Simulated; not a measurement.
# Nb3Te8Mo: further runs on a relaxed guess

The task, for Nb3Te8Mo: compute bands, density of states and charges, tighten the relaxation, compute its phonons and see how the gap depends on the level of theory.

Program: an electronic-structure code. Level of theory: DFT PBE, scalar-relativistic, plane waves, PAW, unless a step names another level. These are calculated values, not measurements.

1 further run of the same task is left out (set aside as unsound or not needed). Runs told in other sessions of the task aren't counted.

## 1. The starting structure

Symmetry: P-6m2, No. 187, hexagonal system. The conventional cell has a = 3.655 Å, b = 3.655 Å, c = 29.265 Å, α = 90.00°, β = 90.00°, γ = 120.00°. Nb (site symmetry -6m2) is surrounded by 6 Te at 2.81 Å. Nb (site symmetry 3m) has 6 Te at 2.81 Å in its first shell of neighbours. Te (site symmetry 3m) is surrounded by 3 Nb at 2.81 Å. Te (site symmetry 3m) has 3 Mo at 2.76 Å in its first shell of neighbours. Mo (site symmetry -6m2) is surrounded by 6 Te at 2.76 Å.

Structure file:

```cif
data_structure
_symmetry_space_group_name_H-M 'P 1'
_symmetry_Int_Tables_number 1
_cell_length_a 3.6555
_cell_length_b 3.6555
_cell_length_c 29.2652
_cell_angle_alpha 90.000
_cell_angle_beta 90.000
_cell_angle_gamma 120.000
_cell_volume 338.67
loop_
_atom_site_label
_atom_site_type_symbol
_atom_site_fract_x
_atom_site_fract_y
_atom_site_fract_z
_atom_site_occupancy
Nb1 Nb 0.00000 0.00000 0.50000 1
Nb2 Nb 0.33333 0.66667 0.24855 1
Nb3 Nb 0.33333 0.66667 0.75145 1
Te1 Te 0.00000 0.00000 0.18521 1
Te2 Te 0.00000 0.00000 0.68801 1
Te3 Te 0.33333 0.66667 0.93946 1
Te4 Te 0.33333 0.66667 0.43656 1
Te5 Te 0.33333 0.66667 0.06054 1
Te6 Te 0.33333 0.66667 0.56344 1
Te7 Te 0.00000 0.00000 0.31199 1
Te8 Te 0.00000 0.00000 0.81479 1
Mo1 Mo 0.00000 0.00000 0.00000 1
```

The cell was relaxed beforehand at this level, from a generated guess; it needn't be the stable form of this composition. At a tolerance of 0.05 Å it has space group P-6m2 (No. 187); it has 28.22 Å³/atom, an uncorrected energy of -0.39 eV/atom over the elements.

## 2. Electronic structure at the relaxed geometry

input.yaml reads:

```yaml
crystal:
  lattice:
    - [3.6554863006, -2.89e-08, 0.0]
    - [-1.8277431253, 3.1657440139, 0.0]
    - [0.0, 0.0, 29.2652095]
  atoms:
    - { symbol: Nb, position: [0.0, 0.0, 0.5] }
    - { symbol: Nb, position: [0.3333333333, 0.6666666667, 0.248549] }
    - { symbol: Nb, position: [0.3333333333, 0.6666666667, 0.751451] }
    - { symbol: Te, position: [0.0, 0.0, 0.185209] }
    - { symbol: Te, position: [0.0, 0.0, 0.688008] }
    - { symbol: Te, position: [0.3333333333, 0.6666666667, 0.939464] }
    - { symbol: Te, position: [0.3333333333, 0.6666666667, 0.436561] }
    - { symbol: Te, position: [0.3333333333, 0.6666666667, 0.060536] }
    - { symbol: Te, position: [0.3333333333, 0.6666666667, 0.563439] }
    - { symbol: Te, position: [0.0, 0.0, 0.311992] }
    - { symbol: Te, position: [0.0, 0.0, 0.814791] }
    - { symbol: Mo, position: [0.0, 0.0, 0.0] }
basis:
  ecutwfc: 420
kpoints:
  mp_grid: { grid: [12, 12, 2] }
  band_path:
    path:
      - [[0.0, 0.0, 0.0], [0.5, 0.0, 0.0], [0.33333333, 0.33333333, 0.0], [0.0, 0.0, 0.0], [0.0, 0.0, 0.5], [0.5, 0.0, 0.5], [0.33333333, 0.33333333, 0.5], [0.0, 0.0, 0.5]]
      - [[0.5, 0.0, 0.5], [0.5, 0.0, 0.0]]
      - [[0.33333333, 0.33333333, 0.5], [0.33333333, 0.33333333, 0.0]]
    npoints: 10
hamiltonian:
  xc: pbe
scf:
  occupations: { method: gaussian, width: 0.1 }
  n_extra_bands: 30
output:
  forces: true
  stress: true
  eigenvalues: true
  populations: true
  dos: { projected: true, de: 0.02, nscf_kmesh: { grid: [15, 15, 3] } }
  bader: false
```

Launch:

```
dft run input.yaml --threads 4 --pin off --max-ram 8192MiB --backend cpu --events-out ev --progress --plain --runs-dir out
```

Log:

```text
Warning: RAYON_NUM_THREADS=4 ignored (pool sized by the plan → 4); use --threads N
scf.n_extra_bands = 30 over 91 filled bands (N_el = 181.0): the run solves 121 bands
Engine: dft, aarch64-unknown-linux-gnu
Pseudopotentials: kind: paw
Pseudopotential: Nb, paw, valence charge 13, recommended cutoff 420 eV (normal), Nb.paw
Pseudopotential: Te, paw, valence charge 16, recommended cutoff 420 eV (normal), Te.paw
Pseudopotential: Mo, paw, valence charge 14, recommended cutoff 420 eV (normal), Mo.paw
Functional definition: PBE
  parameter kappa = 0.804
  parameter beta = 0.06672455060314922
  exchange = pbe_x(kappa = kappa, mu = beta*pi^2/3)
  correlation = pbe_c(beta = beta)
Crystal: 12 atoms, lattice volume = 338.667 Å³
Basis set: ecut = 420 eV, 6517 PW (Γ), exchange–correlation on 50×50×400 points (8 copies of the dense FFT grid, shifted against one another)
Bands: 121, of which v1, the nominal top of the filled ones, is band 91 counted from 1 (90 counted from 0)
Symmetry: 12 space group operations
Space group: P-6m2 (ITA 187), of the structure as read, at distance tolerance 7.0e-5 Å
k-points: 38 of 288 (time reversal used)
Non-local potential: Nb, projectors of the file, l = 0: 3, l = 1: 2, l = 2: 2, l = 3: 1
Non-local potential: Te, projectors of the file, l = 0: 2, l = 1: 2, l = 2: 2, l = 3: 2
Non-local potential: Mo, projectors of the file, l = 0: 3, l = 1: 2, l = 2: 2, l = 3: 1
PAW form: soft (Blöchl's): semilocal exchange-correlation on the pseudo side does not see the compensation charge
PAW one-centre angular grid: Nb, 590 points (default); XC on 64 Gauss nodes
PAW one-centre angular grid: Te, 590 points (default); XC on 64 Gauss nodes
PAW one-centre angular grid: Mo, 590 points (default); XC on 64 Gauss nodes
Initial density: superposition of atomic densities (neutral atoms: chi_scale 0, normalization atom), corrected by the library's trained network
Initial wavefunctions: pseudopotential atomic-orbital guess
Functional: x = pbe(κ = 0.804, μ = 0.2195149727645171), c = pbe(β = 0.06672455060314922)
SCF iter   1: F=—  HF=-74457.252879 eV  |F-HF|=—  |Δ(HF+E_count)|=         —  Δρ=4.88e-3  dr2=2.16e-1  ethr=1.77e-3  ⟨swp⟩=6.0  Hψ=17812  notcnv=0  defer=303
preconditioner: auto → LDOS  [metal: Δε(μ)=0.002 eV  Ē_g=8.517 eV  σ=0.100 eV  W_gap=0.01  n_scr=100 (ndim 8)  ℏωp=16.8 eV  f_vac=0.047  D(μ)=10.99/eV (n_scr^D=100)  β→1.0]
SCF iter   2: F=—  HF=-74457.263453 eV  |F-HF|=—  |Δ(HF+E_count)|=   1.06e-2  Δρ=2.95e-3  dr2=6.58e-2  ethr=1.19e-4  ⟨swp⟩=2.1  Hψ=6363  notcnv=0  defer=494
SCF iter   3: F=—  HF=-74457.283273 eV  |F-HF|=—  |Δ(HF+E_count)|=   1.98e-2  Δρ=4.88e-3  dr2=2.47e-1  ethr=3.63e-5  ⟨swp⟩=2.0  Hψ=7411  notcnv=0  defer=494  recentre
SCF iter   4: F=—  HF=-74457.256763 eV  |F-HF|=—  |Δ(HF+E_count)|=   2.65e-2  Δρ=8.17e-4  dr2=6.00e-3  ethr=3.63e-5  ⟨swp⟩=2.0  Hψ=7349  notcnv=0  defer=479
SCF iter   5: F=—  HF=-74457.256319 eV  |F-HF|=—  |Δ(HF+E_count)|=   4.45e-4  Δρ=2.35e-4  dr2=2.46e-4  ethr=3.32e-6  ⟨swp⟩=1.7  Hψ=4872  notcnv=0  defer=479
SCF iter   6: F=—  HF=-74457.256352 eV  |F-HF|=—  |Δ(HF+E_count)|=   3.32e-5  Δρ=9.86e-5  dr2=3.79e-5  ethr=1.36e-7  ⟨swp⟩=2.0  Hψ=6978  notcnv=0  defer=479
SCF iter   7: F=—  HF=-74457.256340 eV  |F-HF|=—  |Δ(HF+E_count)|=   1.20e-5  Δρ=2.58e-5  dr2=2.24e-6  ethr=2.09e-8  ⟨swp⟩=2.0  Hψ=7042  notcnv=0  defer=478
SCF iter   8: F=—  HF=-74457.256341 eV  |F-HF|=—  |Δ(HF+E_count)|=   1.01e-6  Δρ=8.84e-6  dr2=2.64e-7  ethr=1.24e-9  ⟨swp⟩=2.0  Hψ=7011  notcnv=0  defer=478
SCF iter   9: F=-74457.256341 eV  HF=-74457.256341 eV  |F-HF|=9.17e-10  |Δ(HF+E_count)|=   2.49e-7  Δρ=2.44e-6  dr2=3.06e-8  ethr=5.52e-11  ⟨swp⟩=12.0  Hψ=23576  notcnv=0
SCF 1 converged in 9 iterations: F = -74457.256341 eV  dr2 = 3.06e-8
NSCF: frozen V_eff on 93 k-points
NSCF: frozen V_eff on 54 k-points
SCF converged after 9 iterations
Free energy (F): -74457.256341 eV
Harris-Foulkes:  -74457.256341 eV  (|F-HF|=9.17e-10)
Internal energy: -74457.199423 eV  (E = F + TS)
E sigma→0 (E₀):  -74457.227882 eV
Entropy (-TS):   -0.056918 eV (-4.743 meV/atom)
Fermi energy:    10.451037 eV
--- Per-component energies (eV) ---
  E_band       = -2531.539917
  E_kinetic    = 3064.506263
  E_local      = -15669.305701  (includes V_loc(G=0)·N_el)
  E_nonlocal   = -1976.857525
  E_hartree    = 8629.189709
  E_xc         = -1702.537633
  E_vxc        = -1698.704730  (∫ρ·V_xc dr)
  E_paw        = -49722.895511  (= ΣΔE_a)
  E_vpaw       = -3509.551966  (= ΣTr[D̂ρ^β])
  E_aug_tail   = -0.001368  (compensation charges beyond the density's cutoff)
  E_ewald      = -17079.297656
  E_smearing   = -0.056918  (= −TS)
  E_closure    = -0.000000  (closes the sum)
  Σ components = -74457.256341   (vs F -74457.256341, Δ=0.00e0)
--- Forces (eV/Å), atoms counted from 1 ---
  atom   1  Nb    -0.00000000     0.00000000     0.00000000
  atom   2  Nb     0.00000000    -0.00000000     0.00606946
  atom   3  Nb     0.00000000    -0.00000000    -0.00606946
  atom   4  Te     0.00000000    -0.00000000     0.00118918
  atom   5  Te     0.00000000    -0.00000000     0.00684037
  atom   6  Te    -0.00000000     0.00000000    -0.00149594
  atom   7  Te    -0.00000000     0.00000000     0.00401443
  atom   8  Te    -0.00000000     0.00000000     0.00149594
  atom   9  Te    -0.00000000     0.00000000    -0.00401443
  atom  10  Te     0.00000000    -0.00000000    -0.00684037
  atom  11  Te     0.00000000    -0.00000000    -0.00118918
  atom  12  Mo     0.00000000    -0.00000000     0.00000000
  max |Σ_I F_I| component: 4.11e-17 eV/Å
--- Stress (GPa, compression-positive) ---
        0.002589       0.000000       0.000000
        0.000000       0.002589       0.000000
        0.000000       0.000000      -0.021051
  P = ⅓ Tr σ = -0.0053 GPa (-0.053 kbar)
--- Band table (eV; the first three rows and the last of 38) ---
  k-point 0: bands = ["-50.5300", "-44.4630", "-44.4630", "-44.4630", "-26.2634", "-26.2634", "-26.2520", "-26.2520", "-26.2059", "-26.2059", "-26.1956", "-26.1956", "-26.1846", "-26.1741", "-25.8366", "-25.8366", "-25.8366", "-25.8366", "-25.8254", "-25.8254", "-25.8230", "-25.8230", "-25.8193", "-25.8193", "-25.8193", "-25.8193", "-25.7936", "-25.7936", "-25.7936", "-25.7936", "-25.7819", "-25.7819", "-25.7789", "-25.7789", "-25.7785", "-25.7785", "-25.7752", "-25.7752", "-25.7752", "-25.7752", "-25.7681", "-25.7618", "-25.7596", "-25.7596", "-24.6233", "-24.5684", "-24.5684", "-20.5226", "-20.5226", "-20.5197", "-20.4937", "-20.4937", "-20.4929", "-20.4929", "-20.4929", "-20.4929", "-2.0949", "-1.6952", "-1.6529", "-1.5570", "-1.1144", "-0.8489", "-0.7643", "-0.6476", "5.2424", "5.6452", "5.7706", "6.2776", "8.0123", "8.4209", "8.4209", "8.8785", "8.9168", "9.2004", "9.2004", "9.2125", "9.2125", "9.2187", "9.2187", "9.2244", "9.2244", "10.0519", "10.0519", "10.0539", "10.0613", "10.0613", "10.0777", "10.0777", "10.1117", "10.6632", "10.9336", "11.0685", "12.9769", "12.9769", "13.2516", "13.2516", "13.4320", "13.4320", "13.4549", "13.4549", "13.4766", "13.4766", "13.6453", "13.6453", "13.6996", "13.6996", "13.7550", "13.7550", "15.5075", "15.8058", "15.8743", "16.0629", "17.4468", "17.6752", "17.8681", "17.8911", "18.0403", "18.0855", "18.1778", "19.0267", "19.0267"]
  k-point 1: bands = ["-50.5300", "-44.4630", "-44.4630", "-44.4630", "-26.2634", "-26.2634", "-26.2520", "-26.2520", "-26.2059", "-26.2059", "-26.1956", "-26.1956", "-26.1846", "-26.1741", "-25.8366", "-25.8366", "-25.8366", "-25.8366", "-25.8254", "-25.8254", "-25.8230", "-25.8230", "-25.8193", "-25.8193", "-25.8193", "-25.8193", "-25.7936", "-25.7936", "-25.7936", "-25.7936", "-25.7819", "-25.7819", "-25.7789", "-25.7789", "-25.7785", "-25.7785", "-25.7752", "-25.7752", "-25.7752", "-25.7752", "-25.7681", "-25.7618", "-25.7596", "-25.7596", "-24.6233", "-24.5684", "-24.5684", "-20.5226", "-20.5226", "-20.5197", "-20.4937", "-20.4937", "-20.4929", "-20.4929", "-20.4929", "-20.4929", "-2.0949", "-1.7052", "-1.6297", "-1.5724", "-1.1057", "-0.8742", "-0.7353", "-0.6578", "5.2708", "5.5055", "6.0071", "6.1351", "8.2864", "8.3068", "8.4209", "8.4209", "9.2002", "9.2002", "9.2152", "9.2152", "9.2154", "9.2154", "9.2250", "9.2250", "9.5021", "9.5918", "10.0518", "10.0518", "10.0614", "10.0614", "10.0777", "10.0777", "10.3205", "10.6601", "10.9121", "11.0761", "12.9769", "12.9769", "13.2516", "13.2516", "13.4340", "13.4340", "13.4493", "13.4493", "13.4812", "13.4812", "13.6413", "13.6413", "13.7044", "13.7044", "13.7533", "13.7533", "15.5797", "15.6595", "15.9673", "16.0423", "17.5052", "17.6165", "17.7400", "17.8390", "18.0537", "18.1237", "18.6521", "18.6923", "19.0279"]
  k-point 2: bands = ["-50.5297", "-44.4624", "-44.4623", "-44.4623", "-26.2627", "-26.2624", "-26.2529", "-26.2512", "-26.2064", "-26.2061", "-26.1969", "-26.1957", "-26.1842", "-26.1736", "-25.8366", "-25.8366", "-25.8357", "-25.8357", "-25.8252", "-25.8245", "-25.8232", "-25.8221", "-25.8194", "-25.8194", "-25.8184", "-25.8184", "-25.7939", "-25.7939", "-25.7937", "-25.7937", "-25.7821", "-25.7820", "-25.7791", "-25.7786", "-25.7785", "-25.7785", "-25.7756", "-25.7756", "-25.7753", "-25.7753", "-25.7676", "-25.7613", "-25.7592", "-25.7591", "-24.6200", "-24.5750", "-24.5696", "-20.5198", "-20.5198", "-20.5169", "-20.5034", "-20.5026", "-20.5026", "-20.4959", "-20.4950", "-20.4950", "-2.0117", "-1.6106", "-1.5690", "-1.4733", "-1.0569", "-0.7924", "-0.7089", "-0.5950", "5.3387", "5.7404", "5.8658", "6.3739", "7.9549", "8.2220", "8.4894", "8.7025", "8.7956", "8.9599", "8.9665", "8.9790", "9.0864", "9.2193", "9.2791", "9.2840", "9.2946", "9.7015", "9.9069", "9.9184", "9.9234", "9.9369", "9.9897", "10.0938", "10.3489", "10.6184", "10.8737", "10.9744", "12.6721", "12.8752", "13.0618", "13.0712", "13.1974", "13.2024", "13.2131", "13.2879", "13.3350", "13.3499", "13.4634", "13.4995", "13.5648", "13.5667", "13.6318", "13.6322", "15.9787", "16.2456", "16.3210", "16.4834", "17.4745", "17.9304", "17.9873", "18.1664", "18.3917", "18.4477", "18.7142", "18.7760", "19.0853"]
  k-point 37: bands = ["-50.5242", "-44.4522", "-44.4521", "-44.4521", "-26.2650", "-26.2500", "-26.2444", "-26.2441", "-26.2210", "-26.2093", "-26.2001", "-26.1991", "-26.1801", "-26.1660", "-25.8309", "-25.8309", "-25.8282", "-25.8282", "-25.8209", "-25.8164", "-25.8154", "-25.8152", "-25.8130", "-25.8130", "-25.8111", "-25.8111", "-25.7986", "-25.7986", "-25.7962", "-25.7962", "-25.7879", "-25.7845", "-25.7820", "-25.7816", "-25.7796", "-25.7796", "-25.7782", "-25.7782", "-25.7719", "-25.7719", "-25.7614", "-25.7540", "-25.7522", "-25.7522", "-24.6514", "-24.6144", "-24.5681", "-20.6045", "-20.6038", "-20.6038", "-20.5788", "-20.5780", "-20.5780", "-20.4751", "-20.4751", "-20.4723", "-0.1952", "0.1511", "0.2845", "0.2845", "0.2944", "0.4625", "0.4625", "0.4699", "5.9881", "6.0900", "6.3882", "6.4528", "6.4930", "6.5188", "6.5315", "6.5419", "6.6594", "6.9895", "7.0775", "7.1443", "7.2366", "7.3723", "7.5654", "7.5661", "7.8680", "7.8828", "7.9866", "7.9866", "8.7141", "8.9904", "9.0005", "9.0156", "10.1643", "10.8766", "10.9410", "10.9990", "11.0452", "12.1405", "12.1804", "12.1821", "12.1874", "12.4881", "12.5858", "12.9642", "13.1351", "13.4109", "13.4188", "13.4225", "13.8579", "14.5792", "14.6075", "14.6134", "14.9894", "15.3037", "15.8449", "15.9676", "15.9803", "16.0115", "16.0342", "16.1687", "18.0200", "18.0509", "18.0843", "18.1119", "18.6252"]
--- Löwdin populations: 12 sites ---
  site symbol       q [e]
     0     Nb     12.9423
     1     Nb     12.9436
     2     Nb     12.9436
     3     Te     15.9512
     4     Te     15.9389
     5     Te     15.8890
     6     Te     15.9384
     7     Te     15.8890
     8     Te     15.9384
     9     Te     15.9389
    10     Te     15.9512
    11     Mo     14.0074
  spilling = 0.004023 (of n_electrons = 181.000000)
```

Wall time 6.9 min (4 threads of Arm Neoverse N1, shared host); peak memory 2.9 GiB.

Per atom:

```
atom  Löwdin electrons
 Nb1             12.94
 Nb2             12.94
 Nb3             12.94
 Te4             15.95
 Te5             15.94
 Te6             15.89
 Te7             15.94
 Te8             15.89
 Te9             15.94
Te10             15.94
Te11             15.95
Mo12             14.01
```

The Löwdin counts miss 0.73 of the 181 electrons, which the atomic orbitals do not span, so they are no charges.

From bands.tsv, the levels nearest the Fermi level at the path's corners, in eV from the Fermi level:

```tsv
point	band 86	band 87	band 88	band 89	band 90	band 91	band 92	band 93
Γ	-0.39	-0.37	-0.37	-0.34	0.21	0.48	0.62	2.53
M	-0.81	-0.41	-0.37	-0.34	-0.33	-0.28	-0.20	0.96
K	-1.50	-1.43	-1.42	-0.29	0.43	0.48	0.56	0.59
Γ	-0.39	-0.37	-0.37	-0.34	0.21	0.48	0.62	2.53
A	-0.39	-0.37	-0.37	-0.13	0.21	0.46	0.62	2.53
L	-0.81	-0.41	-0.37	-0.35	-0.32	-0.27	-0.21	0.96
H	-1.46	-1.45	-1.44	-0.29	0.43	0.49	0.55	0.59
A	-0.39	-0.37	-0.37	-0.13	0.21	0.46	0.62	2.53
L	-0.81	-0.41	-0.37	-0.35	-0.32	-0.27	-0.21	0.96
M	-0.81	-0.41	-0.37	-0.34	-0.33	-0.28	-0.20	0.96
H	-1.46	-1.45	-1.44	-0.29	0.43	0.49	0.55	0.59
K	-1.50	-1.43	-1.42	-0.29	0.43	0.48	0.56	0.59
```

Counts of states by energy window (eV from the Fermi level), total and by projection:

```
from  to  total  Nb 4d  Te 5p  Mo 4d
  -8  -7   0.00   0.00   0.00   0.00
  -7  -6   0.00   0.00   0.00   0.00
  -6  -5   0.40   0.01   0.28   0.05
  -5  -4   7.64   0.99   5.28   0.59
  -4  -3   9.85   1.65   6.63   0.66
  -3  -2  10.86   2.22   6.79   1.15
  -2  -1  13.49   3.49   8.08   1.34
  -1   0  10.83   3.90   5.10   1.40
   0   1   3.42   2.05   0.79   0.41
   1   2   6.66   1.88   1.91   2.39
   2   3  15.36   8.22   5.18   0.84
   3   4   8.08   2.87   3.73   0.60
   4   5   3.77   0.77   0.91   0.04
   5   6   3.73   0.12   0.43   0.02
```

A further 128 or so states lie below the table's range.

(Continued in part 2 of 4.)
